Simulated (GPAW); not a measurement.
Runs of GPAW 26.7.0 on MoSe. The structure is cubic, space group Fm-3m (No. 225). Conventional cell: a = 5.786 Å, b = 5.786 Å, c = 5.786 Å, α = 90.00°, β = 90.00°, γ = 90.00°. Mo (site symmetry m-3m) is surrounded by 6 Se at 2.89 Å. Se (site symmetry m-3m) has 6 Mo at 2.89 Å as nearest neighbours. The cell was built by a generator and needn't be a form met in nature.

| level | gap on the mesh (eV) | pressure (GPa) | relaxed volume (Å³/atom) |
| --- | --- | --- | --- |
| PBE+D3M(BJ) | none | 0.0 | 16.03 |
| PBE+D3(op) | none | -0.1 | 17.33 |
| PBE+D3(BJ) | none | -0.1 | 17.18 |
| PBE | none | 0.0 | (a) |
| PBE+D3 | none | -0.1 | (b) |

Alike in all rows: task relaxation of cell and atoms; potentials or basis GPAW PAW data sets (gpaw-data 1.2.1), pw; no spin polarisation; cell relaxed; k mesh 8 × 8 × 8; cutoff (eV) 600; smearing fermi-dirac 0.05 eV.

**Question.** Fill in the values left out.

**Answer.** (a) 17.79; (b) 17.42.

Caveats: the real-space grid changes only in steps as the cell moves; the volume moved by over 15 % at a fixed basis, so the end points are rough; pairwise dispersion overbinds metals, which lowers pressure and volume (some runs).

A k mesh can miss the band edges, and the runs leave out spin-orbit coupling on Mo, Se.

A gap of «none» marks a metal or a gap under the smearing width.

Time and hardware: 5 timed runs behind this (inputs of 2 atoms) took 36 to 43 s of wall time each (median 41 s), on one thread of AMD EPYC 9R45 (Zen 5). For example: PBE+D3 cell relaxation, 36 s; PBE cell relaxation, 40 s; PBE+D3(BJ) cell relaxation, 41 s. This isn't a like-for-like benchmark. The hosts were shared with other jobs, which can slow a run.
